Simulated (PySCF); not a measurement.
# quartet FHIn at 3 levels

Wanted: a comparison of 3 runs (UPBE/STO-3G, RPA@PBE/STO-3G, UMP2/STO-3G) of quartet FHIn. The job is set up through a Python script.

The results are computed with PySCF 2.14.0.

## 1. The structure to begin with

FHIn: 3 atoms, total charge 0, spin state quartet. SMILES of the parent species: `[F][InH]`. The shape is that of a PBE0-D4/def2-TZVP optimisation. That shape belongs to the parent species and isn't relaxed for this state.

Bond lengths: F1–In2 1.970 Å, In2–H3 1.779 Å. Angles: F1–In2–H3 113.8°.

## 2. The energy at UPBE/STO-3G (run 1)

Contents of run.py:

```python
from pyscf import gto, dft

system = gto.Mole()
system.atom = '''
F        1.088400       0.989500       0.694300
In      -0.522500       0.355100      -0.244800
H       -0.576900      -1.409400      -0.462800
'''
system.spin = 3
system.basis = 'sto-3g'
system.verbose = 3
system.max_memory = 1860
system.build()

calc0 = dft.UKS(system)
calc0.xc = 'pbe'
calc0.conv_tol = 1e-10
calc0.grids.level = 5
calc0.kernel()
if not calc0.converged:
    calc0 = calc0.newton().run(calc0.mo_coeff, calc0.mo_occ)

e_final = calc0.e_tot
print('Final energy', e_final)
```

The run is started by

```console
$ OMP_NUM_THREADS=1 python run.py
```

The program printed:

```text
WARN: HOMO -0.382934577551651 >= LUMO -0.618341899260327

WARN: HOMO 0.075392451356764 >= LUMO 0.0173180059452908

WARN: HOMO 0.0320741782713035 >= LUMO -0.0713157109954223

WARN: HOMO 0.0260335380060282 >= LUMO -0.132394249952434

WARN: HOMO 0.0247569013218109 >= LUMO -0.131951027828875

WARN: HOMO 0.025881524988797 >= LUMO -0.13680803594047

WARN: HOMO 0.0255616740697228 >= LUMO -0.139041059434042

WARN: HOMO 0.0255329912052442 >= LUMO -0.138742001224582

WARN: HOMO 0.025463123789157 >= LUMO -0.138870596666528

WARN: HOMO 0.0254568121224914 >= LUMO -0.138903393461772

WARN: HOMO 0.0254573519993979 >= LUMO -0.138897689115476

WARN: HOMO 0.025456824345841 >= LUMO -0.138898583982347

WARN: HOMO 0.0254568171720571 >= LUMO -0.138898549290215

WARN: HOMO 0.0254567746560123 >= LUMO -0.138898552908702

converged SCF energy = -5782.94565907767  <S^2> = 3.7509701  2S+1 = 4.000485
Final energy -5782.94565907767
```

It took 11 s on 1 thread of Arm Neoverse N1, shared host; peak memory 0.25 GiB.

## 3. The energy at RPA@PBE/STO-3G (run 2)

Contents of input.py:

```python
from pyscf import gto, dft
from pyscf.gw.urpa import URPA

mol = gto.M(
    atom=[
    ('F', (1.088400, 0.989500, 0.694300)),
    ('In', (-0.522500, 0.355100, -0.244800)),
    ('H', (-0.576900, -1.409400, -0.462800)),
],
    max_memory=1860,
    basis='sto-3g',
    verbose=3,
    spin=3,
)

mf = dft.UKS(mol, xc='pbe')
mf.conv_tol = 1e-10
mf.grids.level = 5
mf.kernel()
if not mf.converged:
    mf = mf.newton().run(mf.mo_coeff, mf.mo_occ)

rpa = URPA(mf, frozen=19)
rpa.kernel()
e_exx = mf.to_hf().energy_tot(mf.make_rdm1())
e_final = e_exx + rpa.e_corr
print('E(%s) = %.9f' % ('PBE', e_final))
```

The run is started by

```console
$ OMP_NUM_THREADS=1 python input.py
```

The program printed:

```text
WARN: HOMO -0.382934577551651 >= LUMO -0.618341899260327

WARN: HOMO 0.075392451356764 >= LUMO 0.0173180059452908

WARN: HOMO 0.0320741782713035 >= LUMO -0.0713157109954223

WARN: HOMO 0.0260335380060282 >= LUMO -0.132394249952434

WARN: HOMO 0.0247569013218109 >= LUMO -0.131951027828875

WARN: HOMO 0.025881524988797 >= LUMO -0.13680803594047

WARN: HOMO 0.0255616740697228 >= LUMO -0.139041059434042

WARN: HOMO 0.0255329912052442 >= LUMO -0.138742001224582

WARN: HOMO 0.025463123789157 >= LUMO -0.138870596666528

WARN: HOMO 0.0254568121224914 >= LUMO -0.138903393461772

WARN: HOMO 0.0254573519993979 >= LUMO -0.138897689115476

WARN: HOMO 0.025456824345841 >= LUMO -0.138898583982347

WARN: HOMO 0.0254568171720571 >= LUMO -0.138898549290215

WARN: HOMO 0.0254567746560123 >= LUMO -0.138898552908702

converged SCF energy = -5782.94565907767  <S^2> = 3.7509701  2S+1 = 4.000485

WARN: Even tempered Gaussians are generated as DF auxbasis for  In

E(URPA) = -5781.39330607359  E_corr = -0.181721195641605  E_hf = -5781.21158487795
E(PBE) = -5781.393855214
```

Wall time 11 s (1 thread of Arm Neoverse N1, shared host); peak memory 0.25 GiB.

## 4. The energy at UMP2/STO-3G (run 3)

Contents of run.py:

```python
from pyscf import gto, mp

mol = gto.M(
    atom='''
F      1.088400     0.989500     0.694300
In    -0.522500     0.355100    -0.244800
H     -0.576900    -1.409400    -0.462800
''',
    max_memory=1860,
    verbose=3,
    spin=3,
    basis='sto-3g',
)

hf = mol.UHF()
hf.conv_tol = 1e-10
hf.kernel()
if not hf.converged:
    hf = hf.newton().run(hf.mo_coeff, hf.mo_occ)

pt = mp.MP2(hf, frozen=19).run()
e_final = pt.e_tot
print(f'total energy: {e_final:.8f} hartree')
```

The run is started by

```console
$ OMP_NUM_THREADS=1 python run.py
```

The program printed:

```text
WARN: HOMO -0.244419163241526 >= LUMO -0.719458612896351

converged SCF energy = -5781.27787270749  <S^2> = 3.7594153  2S+1 = 4.0047049
E(UMP2) = -5781.29533710417  E_corr = -0.0174643966841433
E(SCS-UMP2) = -5781.29801109848  E_corr = -0.0201383909968074
total energy: -5781.29533710 hartree
```

Run time: 1.3 s. Hardware: 1 thread of Arm Neoverse N1, shared host; peak memory 0.12 GiB.

## 5. All runs side by side

| run | level | frozen core orbitals | integration grid | energy (Eh) | dipole moment (D) of the reference | HOMO energy (eV) | ⟨S²⟩ | wall time |
| --- | --- | --- | --- | --- | --- | --- | --- | --- |
| 1 | UPBE/STO-3G | – | 5 | -5782.945659 | 0.38 | 0.69 | 3.751 | 11 s |
| 2 | RPA@PBE/STO-3G | 19 | 5 | -5781.393855 | 0.38 | 0.69 | 3.751 | 11 s |
| 3 | UMP2/STO-3G | 19 | – | -5781.295337 | 2.73 | -2.00 | 3.759 | 1.3 s |

## 6. Summary of results

| quantity | value |
| --- | --- |
| run 3: total energy | -5781.29534 Eh |
| run 3: dipole moment (Hartree–Fock density) | 2.73 D |
| run 3: HOMO energy (Hartree–Fock orbitals) (highest over α and β) | -2.00 eV |
| run 3: LUMO energy (Hartree–Fock orbitals) (lowest over α and β) | 2.46 eV |
| run 3: correlation energy (19 core orbitals frozen) | -17.5 mEh |
| run 3: ⟨S²⟩ | 3.759 |

In words: All runs together took 23 s, the longest 11 s.
